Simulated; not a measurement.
# Ag3P2: a trial structure relaxed

Where does Ag3P2 go from the start given, Mg3P2 type (Pn-3m, No. 224)?

Method: DFT PBE, scalar-relativistic, plane waves, PAW.

**1. Starting point**

It takes space group Pn-3m (No. 224, cubic). The conventional cell has a = 5.978 Å, b = 5.978 Å, c = 5.978 Å, α = 90.00°, β = 90.00°, γ = 90.00°. Ag (site symmetry -42m) has 4 P at 2.59 Å as nearest neighbours. P (site symmetry -3m) has 6 Ag at 2.59 Å as nearest neighbours.

As a file:

```cif
data_structure
_symmetry_space_group_name_H-M 'Pn-3m:1'
_symmetry_Int_Tables_number 224
_cell_length_a 5.9781
_cell_length_b 5.9781
_cell_length_c 5.9781
_cell_angle_alpha 90.000
_cell_angle_beta 90.000
_cell_angle_gamma 90.000
_cell_volume 213.64
loop_
_atom_site_label
_atom_site_type_symbol
_atom_site_symmetry_multiplicity
_atom_site_Wyckoff_symbol
_atom_site_fract_x
_atom_site_fract_y
_atom_site_fract_z
_atom_site_occupancy
Ag1 Ag 6 d 0.00000 0.50000 0.50000 1
P1 P 4 b 0.25000 0.25000 0.25000 1
```

**2. A first look at the start**

input.yaml

```yaml
crystal:
  lattice:
    - [5.9780970716, 0.0, 0.0]
    - [0.0, 5.9780970716, 0.0]
    - [0.0, 0.0, 5.9780970716]
  atoms:
    - { symbol: Ag, position: [0.0, 0.5, 0.5] }
    - { symbol: Ag, position: [0.0, 0.5, 0.0] }
    - { symbol: Ag, position: [0.5, 0.0, 0.5] }
    - { symbol: Ag, position: [0.0, 0.0, 0.5] }
    - { symbol: Ag, position: [0.5, 0.0, 0.0] }
    - { symbol: Ag, position: [0.5, 0.5, 0.0] }
    - { symbol: P, position: [0.25, 0.25, 0.25] }
    - { symbol: P, position: [0.25, 0.75, 0.75] }
    - { symbol: P, position: [0.75, 0.75, 0.25] }
    - { symbol: P, position: [0.75, 0.25, 0.75] }
basis:
  ecutwfc: 420
kpoints:
  mp_grid: { grid: [4, 4, 4] }
hamiltonian:
  xc: pbe
scf:
  occupations: { method: gaussian, width: 0.1 }
  lower_state_search: "off"
output:
  forces: true
  stress: true
  eigenvalues: true
```

Started as:

```console
$ dft run input.yaml --threads 1 --pin off --max-ram 2560MiB --backend cpu --events-out ev --progress --plain --runs-dir out
```

What it wrote, cut to the lines that bear on the results:

```text
[...]
SCF converged after 6 iterations
Free energy (F): -48562.383811 eV
[...]
E sigma→0 (E₀):  -48562.378718 eV
Entropy (-TS):   -0.010186 eV (-1.019 meV/atom)
Fermi energy:    9.765584 eV
[...]
--- Forces (eV/Å), atoms counted from 1 ---
  atom   1  Ag    -0.00000000    -0.00000000    -0.00000000
  atom   2  Ag     0.00000000     0.00000000    -0.00000000
  atom   3  Ag     0.00000000    -0.00000000     0.00000000
  atom   4  Ag    -0.00000000     0.00000000     0.00000000
  atom   5  Ag     0.00000000    -0.00000000     0.00000000
  atom   6  Ag    -0.00000000    -0.00000000     0.00000000
  atom   7  P      0.00000000     0.00000000     0.00000000
  atom   8  P      0.00000000    -0.00000000     0.00000000
[...]
--- Stress (GPa, compression-positive) ---
       -1.881742      -0.000000       0.000000
       -0.000000      -1.881742       0.000000
        0.000000       0.000000      -1.881742
  P = ⅓ Tr σ = -1.8817 GPa (-18.817 kbar)
--- Band table (eV; the first three rows and the last of 10) ---
[...]
```

Wall time 7.8 s (1 thread of Arm Neoverse V2, shared host); peak memory 0.47 GiB.

From the probe: pressure -1.9 GPa, largest force 0.00 eV/Å, gap on this mesh none (metal). The gap decides the next run's mesh: 6×6×6 points.

**3. Relaxing cell and atoms**

Changes to input.yaml since step 2:

```diff
@@ -19,3 +19,3 @@
 kpoints:
-  mp_grid: { grid: [4, 4, 4] }
+  mp_grid: { grid: [6, 6, 6] }
 hamiltonian:
@@ -24,3 +24,2 @@
   occupations: { method: gaussian, width: 0.1 }
-  lower_state_search: "off"
 output:
@@ -29 +28,6 @@
   eigenvalues: true
+relax:
+  adjacent_minimum: "off"
+  f_tol: 0.01
+  max_steps: 80
+  cell: { stress_tol: 0.05 }
```

Started as:

```console
$ dft run input.yaml --threads 1 --pin off --max-ram 2560MiB --backend cpu --events-out ev --progress --plain --runs-dir out
```

What it wrote:

```text
Warning: RAYON_NUM_THREADS=1 ignored (pool sized by the plan → 1); use --threads N
Engine: dft, aarch64-unknown-linux-gnu
Pseudopotentials: kind: paw
Pseudopotential: Ag, paw, valence charge 19, recommended cutoff 420 eV (normal), Ag.paw
Pseudopotential: P, paw, valence charge 5, recommended cutoff 420 eV (normal), P.paw
Functional definition: PBE
  parameter kappa = 0.804
  parameter beta = 0.06672455060314922
  exchange = pbe_x(kappa = kappa, mu = beta*pi^2/3)
  correlation = pbe_c(beta = beta)
Crystal: 10 atoms, lattice volume = 213.643 Å³
Basis set: ecut = 420 eV, 4139 PW (Γ), exchange–correlation on 80×80×80 points (8 copies of the dense FFT grid, shifted against one another)
Bands: 81, of which v1, the nominal top of the filled ones, is band 67 counted from 1 (66 counted from 0)
Symmetry: 48 space group operations
Space group: Pn-3m (ITA 224), of the structure as read, at distance tolerance 6.0e-5 Å
k-points: 20 of 216
Non-local potential: Ag, projectors of the file, l = 0: 3, l = 1: 2, l = 2: 2, l = 3: 1
Non-local potential: P, projectors of the file, l = 0: 2, l = 1: 2, l = 2: 2
PAW form: soft (Blöchl's): semilocal exchange-correlation on the pseudo side does not see the compensation charge
PAW one-centre angular grid: Ag, 590 points (default); XC on 64 Gauss nodes
PAW one-centre angular grid: P, 110 points (default); XC on 64 Gauss nodes
Initial density: superposition of atomic densities (neutral atoms: chi_scale 0, normalization atom), corrected by the library's trained network
Initial wavefunctions: pseudopotential atomic-orbital guess
Functional: x = pbe(κ = 0.804, μ = 0.2195149727645171), c = pbe(β = 0.06672455060314922)
SCF iter   1: F=—  HF=-48562.292008 eV  |F-HF|=—  |Δ(HF+E_count)|=         —  Δρ=1.40e-3  dr2=2.91e-3  ethr=1.77e-3  ⟨swp⟩=6.2  Hψ=6368  notcnv=0  defer=17
preconditioner: auto → LDOS  [metal: Δε(μ)=0.025 eV  Ē_g=8.629 eV  σ=0.100 eV  W_gap=0.14  n_scr=56 (ndim 8)  ℏωp=23.6 eV  f_vac=0.088  D(μ)=6.59/eV (n_scr^D=56)  β→1.0]
SCF iter   2: F=—  HF=-48562.293832 eV  |F-HF|=—  |Δ(HF+E_count)|=   1.82e-3  Δρ=4.60e-4  dr2=3.23e-4  ethr=2.17e-6  ⟨swp⟩=3.0  Hψ=3723  notcnv=0  defer=38
SCF iter   3: F=—  HF=-48562.293858 eV  |F-HF|=—  |Δ(HF+E_count)|=   2.62e-5  Δρ=2.68e-4  dr2=1.13e-4  ethr=2.41e-7  ⟨swp⟩=2.0  Hψ=2817  notcnv=0  defer=38
SCF iter   4: F=—  HF=-48562.293852 eV  |F-HF|=—  |Δ(HF+E_count)|=   6.13e-6  Δρ=6.30e-5  dr2=7.43e-6  ethr=8.46e-8  ⟨swp⟩=2.0  Hψ=2261  notcnv=0  defer=38
SCF iter   5: F=—  HF=-48562.293469 eV  |F-HF|=—  |Δ(HF+E_count)|=   3.83e-4  Δρ=1.38e-5  dr2=4.69e-7  ethr=5.55e-9  ⟨swp⟩=2.0  Hψ=2340  notcnv=0  defer=38
SCF iter   6: F=-48562.293469 eV  HF=-48562.293469 eV  |F-HF|=2.05e-8  |Δ(HF+E_count)|=   7.89e-8  Δρ=3.20e-6  dr2=3.04e-8  ethr=7.46e-11  ⟨swp⟩=12.0  Hψ=7975  notcnv=0
SCF 1 converged in 6 iterations: F = -48562.293469 eV  dr2 = 3.04e-8
relax step   1: F+E_penalty+E_count = -48562.29346870 eV  Δ(F+E_penalty+E_count) = +0.000e0 eV  max|allowed force component| = 1.064e-17 eV/Å  Δτ_max = 0.0000 Å  P = -1.867 GPa  Ω = 213.643 Å³  (6 SCF iters, dr2 threshold 1.00e-7 eV, accepted)
Crystal: 10 atoms, lattice volume = 207.519 Å³
Basis set: ecut = 420 eV, 3959 PW (Γ), exchange–correlation on 80×80×80 points (8 copies of the dense FFT grid, shifted against one another)
Initial density: handed on by an earlier stage of this run
Initial wavefunctions: those handed on with the density
iter 1 solved again at ethr=3.14e-5 eV; its pass at ethr=3.10e-3 eV (dr2=4.21e-2 eV) is discarded
SCF iter   1: F=—  HF=-48562.339112 eV  |F-HF|=—  |Δ(HF+E_count)|=         —  Δρ=3.44e-3  dr2=3.88e-2  ethr=3.14e-5  ⟨swp⟩=2.0  Hψ=7262  notcnv=0
preconditioner: auto → LDOS  [metal: Δε(μ)=0.025 eV  Ē_g=8.733 eV  σ=0.100 eV  W_gap=0.14  n_scr=56 (ndim 8)  ℏωp=23.9 eV  f_vac=0.079  D(μ)=6.35/eV (n_scr^D=32)  β→1.0]
SCF iter   2: F=—  HF=-48562.331183 eV  |F-HF|=—  |Δ(HF+E_count)|=   7.93e-3  Δρ=1.79e-3  dr2=5.04e-3  ethr=2.89e-5  ⟨swp⟩=2.0  Hψ=2389  notcnv=0
SCF iter   3: F=—  HF=-48562.330087 eV  |F-HF|=—  |Δ(HF+E_count)|=   1.10e-3  Δρ=1.09e-3  dr2=2.27e-3  ethr=3.76e-6  ⟨swp⟩=2.0  Hψ=2952  notcnv=0
SCF iter   4: F=—  HF=-48562.329603 eV  |F-HF|=—  |Δ(HF+E_count)|=   4.84e-4  Δρ=4.22e-4  dr2=3.88e-4  ethr=1.69e-6  ⟨swp⟩=2.6  Hψ=2389  notcnv=0
SCF iter   5: F=—  HF=-48562.329242 eV  |F-HF|=—  |Δ(HF+E_count)|=   3.62e-4  Δρ=9.33e-5  dr2=1.86e-5  ethr=2.89e-7  ⟨swp⟩=2.0  Hψ=2237  notcnv=0
SCF iter   6: F=-48562.329237 eV  HF=-48562.329237 eV  |F-HF|=1.93e-7  |Δ(HF+E_count)|=   4.37e-6  Δρ=9.93e-6  dr2=2.30e-7  ethr=7.46e-10  ⟨swp⟩=6.8  Hψ=8211  notcnv=0
SCF 2 converged in 6 iterations: F = -48562.329237 eV  dr2 = 2.30e-7
relax step   2: F+E_penalty+E_count = -48562.32923704 eV  Δ(F+E_penalty+E_count) = -3.577e-2 eV  max|allowed force component| = 6.014e-17 eV/Å  Δτ_max = 0.0000 Å  P = +0.145 GPa  Ω = 207.519 Å³  energy of the carried Pulay correction = +1.661e-3 eV  (6 SCF iters, dr2 threshold 1.00e-6 eV, accepted)
Crystal: 10 atoms, lattice volume = 207.948 Å³
Basis set: ecut = 420 eV, 4067 PW (Γ), exchange–correlation on 80×80×80 points (8 copies of the dense FFT grid, shifted against one another)
iter 1 solved again at ethr=9.57e-8 eV; its pass at ethr=3.10e-3 eV (dr2=1.28e-4 eV) is discarded
SCF iter   1: F=—  HF=-48562.329610 eV  |F-HF|=—  |Δ(HF+E_count)|=         —  Δρ=2.39e-4  dr2=1.92e-4  ethr=9.57e-8  ⟨swp⟩=2.1  Hψ=6034  notcnv=0
preconditioner: auto → LDOS  [metal: Δε(μ)=0.025 eV  Ē_g=8.785 eV  σ=0.100 eV  W_gap=0.14  n_scr=56 (ndim 8)  ℏωp=23.9 eV  f_vac=0.082  D(μ)=6.31/eV (n_scr^D=32)  β→1.0]
SCF iter   2: F=—  HF=-48562.329615 eV  |F-HF|=—  |Δ(HF+E_count)|=   4.94e-6  Δρ=1.25e-4  dr2=2.43e-5  ethr=9.57e-8  ⟨swp⟩=2.0  Hψ=2391  notcnv=0
SCF iter   3: F=—  HF=-48562.329306 eV  |F-HF|=—  |Δ(HF+E_count)|=   3.09e-4  Δρ=7.73e-5  dr2=1.13e-5  ethr=1.82e-8  ⟨swp⟩=2.0  Hψ=2952  notcnv=0
SCF iter   4: F=—  HF=-48562.329303 eV  |F-HF|=—  |Δ(HF+E_count)|=   2.47e-6  Δρ=3.00e-5  dr2=1.92e-6  ethr=8.40e-9  ⟨swp⟩=2.6  Hψ=2349  notcnv=0
SCF iter   5: F=—  HF=-48562.329303 eV  |F-HF|=—  |Δ(HF+E_count)|=   4.68e-7  Δρ=6.62e-6  dr2=9.15e-8  ethr=1.43e-9  ⟨swp⟩=2.0  Hψ=2188  notcnv=0
SCF iter   6: F=-48562.329303 eV  HF=-48562.329303 eV  |F-HF|=9.02e-10  |Δ(HF+E_count)|=   2.19e-8  Δρ=6.96e-7  dr2=1.08e-9  ethr=3.92e-11  ⟨swp⟩=7.0  Hψ=6783  notcnv=0
SCF 3 converged in 6 iterations: F = -48562.329303 eV  dr2 = 1.08e-9
relax step   3: F+E_penalty+E_count = -48562.32930269 eV  Δ(F+E_penalty+E_count) = -6.565e-5 eV  max|allowed force component| = 2.776e-17 eV/Å  Δτ_max = 0.0000 Å  P = -0.008 GPa  Ω = 207.948 Å³  energy of the carried Pulay correction = +1.543e-3 eV  (6 SCF iters, dr2 threshold 5.25e-8 eV, accepted)
Initial wavefunctions: pseudopotential atomic-orbital guess (no wavefunctions were taken with the density)
iter 1 solved again at ethr=2.12e-7 eV; its pass at ethr=3.10e-3 eV (dr2=2.84e-4 eV) is discarded
SCF iter   1: F=—  HF=-48562.327977 eV  |F-HF|=—  |Δ(HF+E_count)|=         —  Δρ=6.12e-5  dr2=1.42e-6  ethr=2.12e-7  ⟨swp⟩=4.0  Hψ=10721  notcnv=0
preconditioner: auto → LDOS  [metal: Δε(μ)=0.024 eV  Ē_g=8.782 eV  σ=0.100 eV  W_gap=0.13  n_scr=56 (ndim 8)  ℏωp=23.9 eV  f_vac=0.082  D(μ)=6.32/eV (n_scr^D=32)  β→1.0]
SCF iter   2: F=—  HF=-48562.327715 eV  |F-HF|=—  |Δ(HF+E_count)|=   2.62e-4  Δρ=2.96e-5  dr2=1.17e-6  ethr=1.06e-9  ⟨swp⟩=2.8  Hψ=3064  notcnv=0
SCF iter   3: F=—  HF=-48562.327715 eV  |F-HF|=—  |Δ(HF+E_count)|=   3.88e-7  Δρ=6.15e-6  dr2=4.51e-8  ethr=8.71e-10  ⟨swp⟩=2.0  Hψ=2949  notcnv=0
SCF iter   4: F=—  HF=-48562.327715 eV  |F-HF|=—  |Δ(HF+E_count)|=   3.76e-9  Δρ=7.67e-7  dr2=5.68e-10  ethr=3.37e-11  ⟨swp⟩=3.3  Hψ=3620  notcnv=0
SCF iter   5: F=-48562.327715 eV  HF=-48562.327715 eV  |F-HF|=1.46e-11  |Δ(HF+E_count)|=  4.51e-10  Δρ=8.37e-8  dr2=2.01e-11  ethr=1.00e-12  ⟨swp⟩=8.6  Hψ=6922  notcnv=0
SCF 4 converged in 5 iterations: F = -48562.327715 eV  dr2 = 2.01e-11
relax step   4: F+E_penalty+E_count = -48562.32771504 eV  Δ(F+E_penalty+E_count) = +1.588e-3 eV  max|allowed force component| = 2.567e-17 eV/Å  Δτ_max = 0.0000 Å  P = -0.006 GPa  Ω = 207.948 Å³  stress off target by 5.89e-3 GPa  SCF on the basis re-selected at this cell (its energy is not comparable with the rows above)  (5 SCF iters)
basis re-selected at this cell: Δ(F+E_penalty+E_count) = +1.588e-3 eV, ΔP = +0.002 GPa vs the last step (what re-selecting the basis moved, of the pressure what is left beyond the Pulay correction that the steps carried, after the strain that the cell walked since its last selection, with what the two solves' SCF thresholds leave and, on support functions, any second-order correction that the steps lacked; it is no measure of the basis error at this ecutwfc). This SCF's stress stands 5.89e-3 GPa from its target on what of the cell is left free (relax.cell.stress_tol is 5.00e-2 GPa) and its largest allowed force component is 2.57e-17 eV/Å (relax.f_tol is 1.00e-2 eV/Å): within both
SCF converged after 5 iterations
Free energy (F): -48562.327715 eV
Harris-Foulkes:  -48562.327715 eV  (|F-HF|=1.46e-11)
Internal energy: -48562.296124 eV  (E = F + TS)
E sigma→0 (E₀):  -48562.311919 eV
Entropy (-TS):   -0.031591 eV (-3.159 meV/atom)
Fermi energy:    10.240293 eV
--- Per-component energies (eV) ---
  E_band       = -2129.719680
  E_kinetic    = 3431.825258
  E_local      = -19466.932704  (includes V_loc(G=0)·N_el)
  E_nonlocal   = 611.488417
  E_hartree    = 8715.660239
  E_xc         = -1350.226444
  E_vxc        = -1646.090056  (∫ρ·V_xc dr)
  E_paw        = -25684.789130  (= ΣΔE_a)
  E_vpaw       = -2491.333118  (= ΣTr[D̂ρ^β])
  E_aug_tail   = 0.001870  (compensation charges beyond the density's cutoff)
  E_ewald      = -14819.323630
  E_smearing   = -0.031591  (= −TS)
  E_closure    = 0.000000  (closes the sum)
  Σ components = -48562.327715   (vs F -48562.327715, Δ=0.00e0)
--- Forces (eV/Å), atoms counted from 1 ---
  atom   1  Ag     0.00000000     0.00000000     0.00000000
  atom   2  Ag    -0.00000000    -0.00000000    -0.00000000
  atom   3  Ag     0.00000000     0.00000000     0.00000000
  atom   4  Ag    -0.00000000    -0.00000000     0.00000000
  atom   5  Ag    -0.00000000    -0.00000000    -0.00000000
  atom   6  Ag     0.00000000     0.00000000    -0.00000000
  atom   7  P     -0.00000000    -0.00000000     0.00000000
  atom   8  P      0.00000000     0.00000000    -0.00000000
  atom   9  P      0.00000000    -0.00000000    -0.00000000
  atom  10  P      0.00000000     0.00000000    -0.00000000
  max |Σ_I F_I| component: 9.25e-18 eV/Å
--- Stress (GPa, compression-positive) ---
       -0.005893       0.000000      -0.000000
        0.000000      -0.005893      -0.000000
       -0.000000      -0.000000      -0.005893
  P = ⅓ Tr σ = -0.0059 GPa (-0.059 kbar)
--- Band table (eV; the first three rows and the last of 20) ---
  k-point 0: bands = ["-81.8462", "-81.8442", "-81.8442", "-81.8402", "-81.8402", "-81.8383", "-45.3571", "-45.3571", "-45.3571", "-45.3566", "-45.3566", "-45.3566", "-45.3011", "-45.3011", "-45.3011", "-45.2992", "-45.2992", "-45.2992", "-45.2924", "-45.2924", "-45.2924", "-45.2909", "-45.2909", "-45.2909", "-1.0047", "0.0285", "0.0285", "0.0285", "3.7939", "3.7939", "4.2226", "4.2226", "4.2226", "4.6643", "4.6643", "4.7725", "4.9439", "5.2652", "5.2652", "5.2652", "5.3497", "5.8040", "5.8040", "5.8040", "5.9044", "5.9044", "5.9044", "6.1687", "6.1687", "6.1687", "6.2315", "6.2315", "6.3324", "6.3324", "6.3324", "6.3374", "6.3374", "7.1736", "7.8453", "7.8453", "8.4442", "8.4442", "8.4442", "9.0818", "9.0818", "9.0818", "9.2257", "11.7198", "11.9094", "11.9094", "11.9094", "13.1016", "13.1016", "13.4699", "13.4699", "13.4699", "15.7750", "15.7750", "15.7750", "16.1244", "19.0058"]
  k-point 1: bands = ["-81.8460", "-81.8443", "-81.8439", "-81.8405", "-81.8402", "-81.8385", "-45.3570", "-45.3570", "-45.3566", "-45.3566", "-45.3528", "-45.3523", "-45.3021", "-45.3009", "-45.3009", "-45.2993", "-45.2993", "-45.2992", "-45.2967", "-45.2942", "-45.2924", "-45.2924", "-45.2911", "-45.2911", "-0.9410", "-0.0460", "0.0294", "0.0294", "3.8071", "3.9046", "4.1753", "4.2790", "4.2790", "4.6470", "4.7492", "4.8030", "4.9832", "5.1395", "5.1395", "5.2741", "5.3694", "5.6595", "5.8335", "5.8335", "5.8802", "5.9560", "5.9560", "6.1124", "6.1603", "6.1603", "6.2502", "6.2776", "6.3092", "6.3219", "6.3310", "6.3310", "6.3552", "6.9739", "7.8612", "7.9325", "8.3085", "8.3760", "8.3760", "9.0137", "9.1663", "9.1663", "9.2585", "11.0287", "11.6215", "11.6215", "12.6590", "13.2803", "13.5916", "13.5929", "13.8980", "13.8980", "15.5085", "16.0025", "16.0025", "16.3089", "18.5712"]
  k-point 2: bands = ["-81.8456", "-81.8446", "-81.8432", "-81.8412", "-81.8399", "-81.8389", "-45.3570", "-45.3570", "-45.3566", "-45.3566", "-45.3412", "-45.3406", "-45.3100", "-45.3085", "-45.3005", "-45.3005", "-45.2994", "-45.2994", "-45.2991", "-45.2981", "-45.2923", "-45.2923", "-45.2915", "-45.2915", "-0.7631", "-0.2462", "0.0312", "0.0312", "3.8544", "4.0656", "4.1831", "4.4376", "4.4376", "4.5879", "4.9140", "4.9154", "4.9154", "4.9524", "5.0926", "5.2692", "5.4108", "5.4695", "5.6893", "5.6893", "5.8406", "5.9849", "6.1005", "6.1005", "6.1458", "6.1458", "6.1681", "6.2242", "6.2966", "6.3069", "6.3090", "6.4830", "6.4830", "6.5563", "7.9090", "8.0497", "8.0497", "8.1168", "8.2383", "8.8465", "9.3991", "9.6073", "9.6073", "10.3289", "11.0038", "11.0038", "13.4472", "13.7342", "13.8501", "14.7532", "14.9055", "14.9055", "14.9501", "16.5475", "16.5475", "16.8581", "17.5140"]
  k-point 19: bands = ["-81.8422", "-81.8422", "-81.8422", "-81.8422", "-81.8422", "-81.8422", "-45.3252", "-45.3252", "-45.3252", "-45.3247", "-45.3247", "-45.3247", "-45.3245", "-45.3245", "-45.3245", "-45.3241", "-45.3241", "-45.3241", "-45.3006", "-45.2996", "-45.2995", "-45.2995", "-45.2991", "-45.2991", "-0.2323", "-0.2323", "-0.2323", "-0.1142", "4.5502", "4.5502", "4.5502", "4.7611", "4.7611", "4.9108", "4.9108", "4.9108", "5.2710", "5.2710", "5.2710", "5.5402", "5.5420", "5.5420", "5.5420", "5.7001", "5.7001", "5.7843", "5.7843", "5.7843", "5.8066", "5.8066", "5.8066", "5.8345", "5.8345", "5.8345", "6.0687", "6.0687", "6.0687", "6.3396", "6.3396", "6.3396", "6.8422", "7.1641", "10.7766", "10.7766", "10.9081", "10.9081", "10.9081", "11.1809", "11.1809", "11.1809", "12.3460", "12.3460", "12.3460", "15.2602", "15.5789", "15.5789", "16.0438", "16.0438", "16.0438", "17.5221", "17.5221"]
--- Relaxed structure (3 steps of the walk, 3 accepted, 1 SCFs on fresh bases) ---
  F+E_penalty+E_count = -48562.32771504 eV   max|allowed force component| = 2.567e-17 eV/Å   (the final SCF, on the basis selected at the relaxed cell)
  cell:  # Å, volume = 207.9479 Å³
    - [5.9244977561467795, 6.4197664812907865e-34, -1.2839532962581572e-34]
    - [6.4197664812907865e-34, 5.9244977561467795, -1.925929944387236e-34]
    - [-1.2839532962581572e-34, -1.925929944387236e-34, 5.9244977561467795]
  atoms:
    - { symbol: Ag, position: [-8.07927862463754e-35, 0.5, 0.5] }
    - { symbol: Ag, position: [-8.97697624959726e-36, 0.5, 1.1518635085873425e-34] }
    - { symbol: Ag, position: [0.5, 6.914788621418754e-35, 0.5] }
    - { symbol: Ag, position: [4.505267519657693e-35, 2.0303067779462997e-36, 0.5] }
    - { symbol: Ag, position: [0.5, -3.824024088379844e-35, -1.3012840198072748e-34] }
    - { symbol: Ag, position: [0.5, 0.5, -1.0659110584218065e-35] }
    - { symbol: P, position: [0.25, 0.25, 0.25] }
    - { symbol: P, position: [0.25, 0.7500000000000001, 0.7500000000000001] }
    - { symbol: P, position: [0.75, 0.7500000000000001, 0.25] }
    - { symbol: P, position: [0.75, 0.25, 0.7500000000000001] }
```

Run time: 78 s. Hardware: 1 thread of Arm Neoverse V2, shared host; peak memory 0.58 GiB.

Relaxation path:

| step | energy from step 1 (eV/cell) | largest force component (eV/Å) | pressure (GPa) | volume (Å³) |
| --- | --- | --- | --- | --- |
| 1 | 0.0000 | 0.0000 | -1.87 | 213.64 |
| 2 | -0.0358 | 0.0000 | 0.14 | 207.52 |
| 3 | -0.0358 | 0.0000 | -0.01 | 207.95 |
| 4 | -0.0342 | 0.0000 | -0.01 | 207.95 |

Step 1 is the start. Step 4 repeats the geometry before it on a plane-wave basis chosen anew for that cell, so its energy need not be comparable with the rows above.

|  | before | after | change |
| --- | --- | --- | --- |
| a (Å) | 5.978 | 5.924 | -0.9 % |
| b (Å) | 5.978 | 5.924 | -0.9 % |
| c (Å) | 5.978 | 5.924 | -0.9 % |
| volume (Å³/atom) | 21.36 | 20.79 | -2.7 % |
| shortest distance (Å) | 2.589 | 2.565 | -0.9 % |
| space group (0.01 Å) | Pn-3m | Pn-3m | same |

Forces and stress were held to the start's 48 operations: a distortion of lower symmetry was not tested.

(Continued in part 2 of 2.)
